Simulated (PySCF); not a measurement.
# CdF: changing the method

What do other methods print for CdF?

The runs use PySCF 2.14.0; method and basis as typed in the scripts.

7 further runs of the same task are left out: 2 for a known fault of the program, 5 that didn't finish.

## 1. The system as given

CdF: 2 atoms, charge 0, spin multiplicity 2.

Bond lengths: Cd1–F2 1.968 Å.

## 2. The base run

input.py reads:

```python
from pyscf import gto, scf, mp

mol = gto.M(
    atom='Cd 0 0 0; F 0 0 1.968',
    basis='def2-svp',
    ecp={'Cd': 'def2-svp'},
    charge=0,
    spin=1,
    verbose=4,
)
mf = scf.UHF(mol)
mf.kernel()
mp.MP2(mf, frozen=1).kernel()
mf.dip_moment()
print('orbital energies (hartree):', [e[max(0, n-3):n+3].round(4) for e, n in zip(mf.mo_energy, mol.nelec)])
```

Command:

```sh
$ OMP_NUM_THREADS=1 python input.py
```

The log of the run:

```text
PySCF version 2.14.0

[INPUT] verbose = 4
[INPUT] num. atoms = 2
[INPUT] num. electrons = 29
[INPUT] charge = 0
[INPUT] spin (= nelec alpha-beta = 2S) = 1
[INPUT] symmetry False subgroup None
[INPUT] Mole.unit = angstrom
[INPUT] Symbol           X                Y                Z      unit          X                Y                Z       unit  Magmom
[INPUT]  1 Cd     0.000000000000   0.000000000000   0.000000000000 AA    0.000000000000   0.000000000000   0.000000000000 Bohr   0.0
[INPUT]  2 F      0.000000000000   0.000000000000   1.968000000000 AA    0.000000000000   0.000000000000   3.718981013144 Bohr   0.0

nuclear repulsion = 48.4003546573171
number of shells = 17
number of NR pGTOs = 81
number of NR cGTOs = 45
basis = def2-svp
ecp = {'Cd': 'def2-svp'}

******** <class 'pyscf.scf.uhf.UHF'> ********
method = UHF
initial guess = minao
damping factor = 0
level_shift factor = 0
DIIS = <class 'pyscf.scf.diis.CDIIS'>
diis_start_cycle = 1
diis_space = 8
diis_damp = 0
SCF conv_tol = 1e-09
SCF conv_tol_grad = None
SCF max_cycles = 50
direct_scf = True
direct_scf_tol = 1e-13
number electrons alpha = 15  beta = 14
Set gradient conv threshold to 3.16228e-05
init E= -251.388353364852
[... the frontier-level lines of each cycle are left out ...]

cycle= 1 E= -265.83826353055  delta_E= -14.4  |g|= 0.929  |ddm|= 2.17
cycle= 2 E= -266.112717610666  delta_E= -0.274  |g|= 0.44  |ddm|= 1.64
cycle= 3 E= -266.178229347653  delta_E= -0.0655  |g|= 0.0426  |ddm|= 0.373
cycle= 4 E= -266.180555899649  delta_E= -0.00233  |g|= 0.0197  |ddm|= 0.12
cycle= 5 E= -266.181128747232  delta_E= -0.000573  |g|= 0.0117  |ddm|= 0.0491
cycle= 6 E= -266.181427817329  delta_E= -0.000299  |g|= 0.00475  |ddm|= 0.0475
cycle= 7 E= -266.181483970298  delta_E= -5.62e-05  |g|= 0.00224  |ddm|= 0.0159
cycle= 8 E= -266.181496221855  delta_E= -1.23e-05  |g|= 0.000839  |ddm|= 0.0084
cycle= 9 E= -266.181497951492  delta_E= -1.73e-06  |g|= 0.000231  |ddm|= 0.00351
cycle= 10 E= -266.181498078424  delta_E= -1.27e-07  |g|= 7.3e-05  |ddm|= 0.000841
cycle= 11 E= -266.181498088708  delta_E= -1.03e-08  |g|= 1.71e-05  |ddm|= 0.000258
cycle= 12 E= -266.1814980891  delta_E= -3.92e-10  |g|= 2.91e-06  |ddm|= 4.86e-05
Extra cycle  E= -266.18149808911  delta_E= -1.01e-11  |g|= 1.38e-06  |ddm|= 4.95e-06
converged SCF energy = -266.18149808911  <S^2> = 0.75431224  2S+1 = 2.0043076

******** <class 'pyscf.mp.ump2.UMP2'> ********
nocc = (np.int64(14), np.int64(13)), nmo = (44, 44)
frozen orbitals 1
E(UMP2) = -266.718018516553  E_corr = -0.536520427442396
E(SCS-UMP2) = -266.669396840177  E_corr = -0.48789875106717
E_corr(same-spin) = -0.179914340611967
E_corr(oppo-spin) = -0.356606086830429
Dipole moment(X, Y, Z, Debye): -0.00000, -0.00000, -3.78787
orbital energies (hartree): [array([-0.5088, -0.5088, -0.3157,  0.0403,  0.0403,  0.1237]), array([-0.506 , -0.506 , -0.492 , -0.011 ,  0.0761,  0.0761])]
```

Run time: 0.87 s. Hardware: 1 thread of Arm Neoverse V2, shared host; peak memory 0.13 GiB.

In short: E(SCF) = -266.181498 Eh, 12 cycles, E(MP2) − E(SCF) = -0.53652 Eh, ⟨S²⟩ = 0.754, μ = 3.79 D (of the SCF density).

The bond length is a typed value, not an optimised one.

## 3. Population analysis

Variant 1 changes step after the SCF: mp2 → analyze.

Edit input.py of step 2 so:

```diff
@@ -1,2 +1,2 @@
-from pyscf import gto, scf, mp
+from pyscf import gto, scf
 
@@ -12,3 +12,3 @@
 mf.kernel()
-mp.MP2(mf, frozen=1).kernel()
+mf.mulliken_pop()
 mf.dip_moment()
```

Command:

```sh
$ OMP_NUM_THREADS=1 python input.py
```

The log of the run:

```text
[... 36 set-up lines left out, the same as in an earlier log ...]
init E= -251.388353364852
[... the frontier-level lines of each cycle are left out ...]

cycle= 1 E= -265.83826353055  delta_E= -14.4  |g|= 0.929  |ddm|= 2.17
cycle= 2 E= -266.112717610666  delta_E= -0.274  |g|= 0.44  |ddm|= 1.64
cycle= 3 E= -266.178229347653  delta_E= -0.0655  |g|= 0.0426  |ddm|= 0.373
cycle= 4 E= -266.180555899649  delta_E= -0.00233  |g|= 0.0197  |ddm|= 0.12
cycle= 5 E= -266.181128747232  delta_E= -0.000573  |g|= 0.0117  |ddm|= 0.0491
cycle= 6 E= -266.181427817329  delta_E= -0.000299  |g|= 0.00475  |ddm|= 0.0475
cycle= 7 E= -266.181483970298  delta_E= -5.62e-05  |g|= 0.00224  |ddm|= 0.0159
cycle= 8 E= -266.181496221855  delta_E= -1.23e-05  |g|= 0.000839  |ddm|= 0.0084
cycle= 9 E= -266.181497951492  delta_E= -1.73e-06  |g|= 0.000231  |ddm|= 0.00351
cycle= 10 E= -266.181498078424  delta_E= -1.27e-07  |g|= 7.3e-05  |ddm|= 0.000841
cycle= 11 E= -266.181498088708  delta_E= -1.03e-08  |g|= 1.71e-05  |ddm|= 0.000258
cycle= 12 E= -266.1814980891  delta_E= -3.92e-10  |g|= 2.91e-06  |ddm|= 4.86e-05
Extra cycle  E= -266.18149808911  delta_E= -1.01e-11  |g|= 1.38e-06  |ddm|= 4.95e-06
converged SCF energy = -266.18149808911  <S^2> = 0.75431224  2S+1 = 2.0043076
 ** Mulliken pop       alpha | beta **
pop of  0 Cd 4s       -0.18967 | -0.17920
pop of  0 Cd 5s        0.82303 | 0.79230
pop of  0 Cd 6s        0.36136 | 0.38426
pop of  0 Cd 7s        0.50425 | 0.11275
pop of  0 Cd 8s        0.38593 | 0.00109
pop of  0 Cd 4px       0.99154 | 0.99281
pop of  0 Cd 4py       0.99154 | 0.99281
pop of  0 Cd 4pz       0.99490 | 0.99610
pop of  0 Cd 5px       0.01653 | 0.01329
pop of  0 Cd 5py       0.01653 | 0.01329
pop of  0 Cd 5pz       0.11295 | 0.04486
pop of  0 Cd 6px       0.01377 | 0.01172
pop of  0 Cd 6py       0.01377 | 0.01172
pop of  0 Cd 6pz       0.09723 | 0.00415
pop of  0 Cd 4dxy      0.91632 | 0.92341
pop of  0 Cd 4dyz      0.91853 | 0.92961
pop of  0 Cd 4dz^2     0.91296 | 0.91884
pop of  0 Cd 4dxz      0.91853 | 0.92961
pop of  0 Cd 4dx2-y2    0.91632 | 0.92341
pop of  0 Cd 5dxy      0.08368 | 0.07659
pop of  0 Cd 5dyz      0.08806 | 0.07849
pop of  0 Cd 5dz^2     0.08175 | 0.07155
pop of  0 Cd 5dxz      0.08806 | 0.07849
pop of  0 Cd 5dx2-y2    0.08368 | 0.07659
pop of  0 Cd 4f-3      0.00000 | 0.00000
pop of  0 Cd 4f-2      0.00000 | 0.00000
pop of  0 Cd 4f-1      0.00006 | 0.00006
pop of  0 Cd 4f+0      0.00022 | 0.00018
pop of  0 Cd 4f+1      0.00006 | 0.00006
pop of  0 Cd 4f+2      0.00000 | 0.00000
pop of  0 Cd 4f+3      0.00000 | 0.00000
pop of  1 F 1s        0.99585 | 0.99584
pop of  1 F 2s        0.55106 | 0.54528
pop of  1 F 3s        0.43615 | 0.44130
pop of  1 F 2px       0.56626 | 0.56609
pop of  1 F 2py       0.56626 | 0.56609
pop of  1 F 2pz       0.54784 | 0.49117
pop of  1 F 3px       0.40503 | 0.40773
pop of  1 F 3py       0.40503 | 0.40773
pop of  1 F 3pz       0.38371 | 0.37900
pop of  1 F 3dxy      0.00000 | 0.00000
pop of  1 F 3dyz      0.00022 | 0.00021
pop of  1 F 3dz^2     0.00048 | 0.00053
pop of  1 F 3dxz      0.00022 | 0.00021
pop of  1 F 3dx2-y2    0.00000 | 0.00000
In total            15.00000 | 14.00000
 ** Mulliken atomic charges   ( Nelec_alpha | Nelec_beta ) **
charge of  0Cd =      0.65928  (    10.14189      9.19883 )
charge of  1F =     -0.65928  (     4.85811      4.80117 )
Dipole moment(X, Y, Z, Debye): -0.00000, -0.00000, -3.78787
orbital energies (hartree): [array([-0.5088, -0.5088, -0.3157,  0.0403,  0.0403,  0.1237]), array([-0.506 , -0.506 , -0.492 , -0.011 ,  0.0761,  0.0761])]
```

Wall time 0.66 s (1 thread of Arm Neoverse V2, shared host).

This run: E(SCF) = -266.181498 Eh (no change), 12 cycles, ⟨S²⟩ = 0.754, μ = 3.79 D.

## 4. TDA

Variant 2 changes step after the SCF: mp2 → tda; number of roots: none → 3.

Edit input.py of step 2 so:

```diff
@@ -1,2 +1,2 @@
-from pyscf import gto, scf, mp
+from pyscf import gto, scf, tdscf
 
@@ -12,3 +12,6 @@
 mf.kernel()
-mp.MP2(mf, frozen=1).kernel()
+td = tdscf.TDA(mf)
+td.nstates = 3
+td.kernel()
+td.analyze(verbose=3)
 mf.dip_moment()
```

Command:

```sh
$ OMP_NUM_THREADS=1 python input.py
```

The log of the run:

```text
[... 36 set-up lines left out, the same as in an earlier log ...]
init E= -251.388353364852
[... the frontier-level lines of each cycle are left out ...]

cycle= 1 E= -265.83826353055  delta_E= -14.4  |g|= 0.929  |ddm|= 2.17
cycle= 2 E= -266.112717610666  delta_E= -0.274  |g|= 0.44  |ddm|= 1.64
cycle= 3 E= -266.178229347653  delta_E= -0.0655  |g|= 0.0426  |ddm|= 0.373
cycle= 4 E= -266.180555899649  delta_E= -0.00233  |g|= 0.0197  |ddm|= 0.12
cycle= 5 E= -266.181128747232  delta_E= -0.000573  |g|= 0.0117  |ddm|= 0.0491
cycle= 6 E= -266.181427817329  delta_E= -0.000299  |g|= 0.00475  |ddm|= 0.0475
cycle= 7 E= -266.181483970298  delta_E= -5.62e-05  |g|= 0.00224  |ddm|= 0.0159
cycle= 8 E= -266.181496221855  delta_E= -1.23e-05  |g|= 0.000839  |ddm|= 0.0084
cycle= 9 E= -266.181497951492  delta_E= -1.73e-06  |g|= 0.000231  |ddm|= 0.00351
cycle= 10 E= -266.181498078424  delta_E= -1.27e-07  |g|= 7.3e-05  |ddm|= 0.000841
cycle= 11 E= -266.181498088708  delta_E= -1.03e-08  |g|= 1.71e-05  |ddm|= 0.000258
cycle= 12 E= -266.1814980891  delta_E= -3.92e-10  |g|= 2.91e-06  |ddm|= 4.86e-05
Extra cycle  E= -266.18149808911  delta_E= -1.01e-11  |g|= 1.38e-06  |ddm|= 4.95e-06
converged SCF energy = -266.18149808911  <S^2> = 0.75431224  2S+1 = 2.0043076

******** <class 'pyscf.tdscf.uhf.TDA'> for <class 'pyscf.scf.uhf.UHF'> ********
nstates = 3
deg_eia_thresh = 1.000e-03
wfnsym = None
conv_tol = 1e-05
eigh lindep = 1e-12
eigh level_shift = 0
eigh max_cycle = 100

Excitation energies (eV)
[4.20962421 4.20962421 6.28257025]

** Excitation energies and oscillator strengths **
Excited State   1:      4.20962 eV    294.53 nm  f=0.2436
Excited State   2:      4.20962 eV    294.53 nm  f=0.2436
Excited State   3:      6.28257 eV    197.35 nm  f=0.0005
Dipole moment(X, Y, Z, Debye): -0.00000, -0.00000, -3.78787
orbital energies (hartree): [array([-0.5088, -0.5088, -0.3157,  0.0403,  0.0403,  0.1237]), array([-0.506 , -0.506 , -0.492 , -0.011 ,  0.0761,  0.0761])]
```

Run time: 2 s. Hardware: 1 thread of Arm Neoverse V2, shared host.

Result: E(SCF) = -266.181498 Eh (no change), 12 cycles, ⟨S²⟩ = 0.754, μ = 3.79 D, excitations 4.21, 4.21, 6.28 eV.

Spectrum from the printed roots.

| excitation energy (eV) | relative intensity |
| --- | --- |
| 4.21 | 100 |

## 5. SCF alone

Variant 3 changes step after the SCF: mp2 → none.

Edit input.py of step 2 so:

```diff
@@ -1,2 +1,2 @@
-from pyscf import gto, scf, mp
+from pyscf import gto, scf
 
@@ -12,3 +12,2 @@
 mf.kernel()
-mp.MP2(mf, frozen=1).kernel()
 mf.dip_moment()
```

Command:

```sh
$ OMP_NUM_THREADS=1 python input.py
```

The log of the run:

```text
[... 36 set-up lines left out, the same as in an earlier log ...]
init E= -251.388353364852
[... the frontier-level lines of each cycle are left out ...]

cycle= 1 E= -265.83826353055  delta_E= -14.4  |g|= 0.929  |ddm|= 2.17
cycle= 2 E= -266.112717610666  delta_E= -0.274  |g|= 0.44  |ddm|= 1.64
cycle= 3 E= -266.178229347653  delta_E= -0.0655  |g|= 0.0426  |ddm|= 0.373
cycle= 4 E= -266.180555899649  delta_E= -0.00233  |g|= 0.0197  |ddm|= 0.12
cycle= 5 E= -266.181128747232  delta_E= -0.000573  |g|= 0.0117  |ddm|= 0.0491
cycle= 6 E= -266.181427817329  delta_E= -0.000299  |g|= 0.00475  |ddm|= 0.0475
cycle= 7 E= -266.181483970298  delta_E= -5.62e-05  |g|= 0.00224  |ddm|= 0.0159
cycle= 8 E= -266.181496221855  delta_E= -1.23e-05  |g|= 0.000839  |ddm|= 0.0084
cycle= 9 E= -266.181497951492  delta_E= -1.73e-06  |g|= 0.000231  |ddm|= 0.00351
cycle= 10 E= -266.181498078424  delta_E= -1.27e-07  |g|= 7.3e-05  |ddm|= 0.000841
cycle= 11 E= -266.181498088708  delta_E= -1.03e-08  |g|= 1.71e-05  |ddm|= 0.000258
cycle= 12 E= -266.1814980891  delta_E= -3.92e-10  |g|= 2.91e-06  |ddm|= 4.86e-05
Extra cycle  E= -266.18149808911  delta_E= -1.01e-11  |g|= 1.38e-06  |ddm|= 4.95e-06
converged SCF energy = -266.18149808911  <S^2> = 0.75431224  2S+1 = 2.0043076
Dipole moment(X, Y, Z, Debye): -0.00000, -0.00000, -3.78787
orbital energies (hartree): [array([-0.5088, -0.5088, -0.3157,  0.0403,  0.0403,  0.1237]), array([-0.506 , -0.506 , -0.492 , -0.011 ,  0.0761,  0.0761])]
```

It took 0.64 s on 1 thread of Arm Neoverse V2, shared host.

Outcome: E(SCF) = -266.181498 Eh (no change), 12 cycles, ⟨S²⟩ = 0.754, μ = 3.79 D.

## 6. Comparison

```csv
run,E(SCF) (hartree),from base (eV),cycles,"gap, α spin (eV)",SCF dipole (D),after the SCF
base,-266.181498,0,12,9.69,3.79,"MP2 correlation -14.599 eV, core frozen"
population analysis,-266.181498,0.0000,12,9.69,3.79,n/a
TDA,-266.181498,0.0000,12,9.69,3.79,lowest root found 4.21 eV
SCF alone,-266.181498,0.0000,12,9.69,3.79,n/a
```

Wall time on 1 thread of Arm Neoverse V2, shared host, start-up included: base 0.87 s; population analysis 0.66 s; TDA 2 s; SCF alone 0.64 s.

